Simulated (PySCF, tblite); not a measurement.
# C5H10GeSi: geometry, infrared bands and NMR shifts

What infrared bands and NMR shifts should C5H10GeSi (`C=CCC#C[SiH2][GeH3]`) show?

Programs: tblite 0.8.0 and PySCF 2.14.0, with density-fitted response routines of our own. Each step states its level of theory. These are calculated values for one molecule in the gas phase, unless marked as measured. Atoms count from 0, in the outputs and in this text.

### Step 1. The starting structure

17 atoms, charge 0, multiplicity 1; geometry from: force field or distance geometry start.

Bonds of the start (Å): C0–C1 1.33, C1–C2 1.51, C2–C3 1.45, C3–C4 1.21, C4–Si5 1.81, Si5–Ge6 2.32, C0–H7 1.09, C0–H8 1.08, C1–H9 1.09, C2–H10 1.11, C2–H11 1.11, Si5–H12 1.46, Si5–H13 1.47, Ge6–H14 1.55, Ge6–H15 1.56, Ge6–H16 1.54.

### Step 2. Optimising the geometry with GFN2-xTB

Job settings and geometry (Å):

```
{"job": {"kind": "relax", "xc": "GFN2-xTB", "basis": "xTB"}, "charge": 0, "multiplicity": 1}
C     -2.260500     1.382600    -0.969400
C     -2.691600     0.297200    -0.331200
C     -2.065500    -1.059200    -0.568000
C     -0.695800    -1.086400    -0.083600
C      0.438000    -1.122200     0.338800
Si     2.142100    -1.149200     0.939600
Ge     2.975500     1.013700     0.964500
H     -2.734200     2.348500    -0.772000
H     -1.453900     1.328600    -1.688400
H     -3.513500     0.375100     0.387200
H     -2.667800    -1.833700    -0.042700
H     -2.089600    -1.287700    -1.656500
H      2.967400    -1.979300     0.064600
H      2.176600    -1.701800     2.301900
H      4.431500     1.006400     1.490400
H      2.094600     1.885700     1.912400
H      2.939800     1.593800    -0.465500
```

On the command line:

```
> OMP_NUM_THREADS=1 python probes_run.py task.json out
```

One launch serves the whole session: the jobs run in the order shown.

**Question.** This job is followed by: GFN2-xTB harmonic vibrations, gas phase; GIAO PBE0/pcSseg-1 NMR shielding, non-relativistic, gas phase. Predict these results of the whole session: strongest single infrared mode (GFN2-xTB); zero-point energy (GFN2-xTB); ¹³C shifts against TMS (PBE0/pcSseg-1); ¹H shifts against TMS (PBE0/pcSseg-1, means over atoms taken as alike); ²⁹Si shifts against TMS (PBE0/pcSseg-1); ⁷³Ge shifts against GeMe4 (PBE0/pcSseg-1).

The runs gave:

```
                                                              quantity                                   value
                             strongest single infrared mode (GFN2-xTB)                   2009 cm⁻¹, 549 km/mol
                                          zero-point energy (GFN2-xTB)                           73.2 kcal/mol
                                ¹³C shifts against TMS (PBE0/pcSseg-1)     141.9, 123.9, 118.1, 80.4, 29.8 ppm
¹H shifts against TMS (PBE0/pcSseg-1, means over atoms taken as alike)  6.12, 5.42, 5.38, 4.49, 3.16, 3.15 ppm
                               ²⁹Si shifts against TMS (PBE0/pcSseg-1)                               -97.1 ppm
                             ⁷³Ge shifts against GeMe4 (PBE0/pcSseg-1)                                -373 ppm
```

**Reading.** The optimisation took 149 steps and gained 0.261 eV; among the close pairs (by a distance rule), Ge6–H15 changed most, from 1.560 to 1.501 Å. All 45 modes are real, so the xTB geometry is a minimum. The strongest single mode, at 2009 cm⁻¹, moves mainly H14. GFN2-xTB is a fitted tight-binding method: band positions and strengths are rough. Its intensities can rank the bands wrongly. C1 (alkene CH) lies farthest downfield among carbon, at 141.9 ppm; an sp2 carbon of a C=C bond. H9 (hydrogen on an alkene CH) lies farthest downfield among hydrogen, at 6.12 ppm; a vinylic proton, deshielded by the sp2 carbon and the C=C anisotropy. At PBE0/pcSseg-1: The largest span, 296 ppm, is at C3, where the paramagnetic term is -206 ppm. Spin-orbit coupling is left out, which matters for shieldings and couplings at and beside the heavy atoms.

Wall-clock, with 17 atoms in the input: PBE0/pcSseg-1 NMR shielding in PySCF, 90 s, on one thread of Intel Xeon at 2.5 GHz. Time covers all that its run computed. The hosts were shared with other jobs.
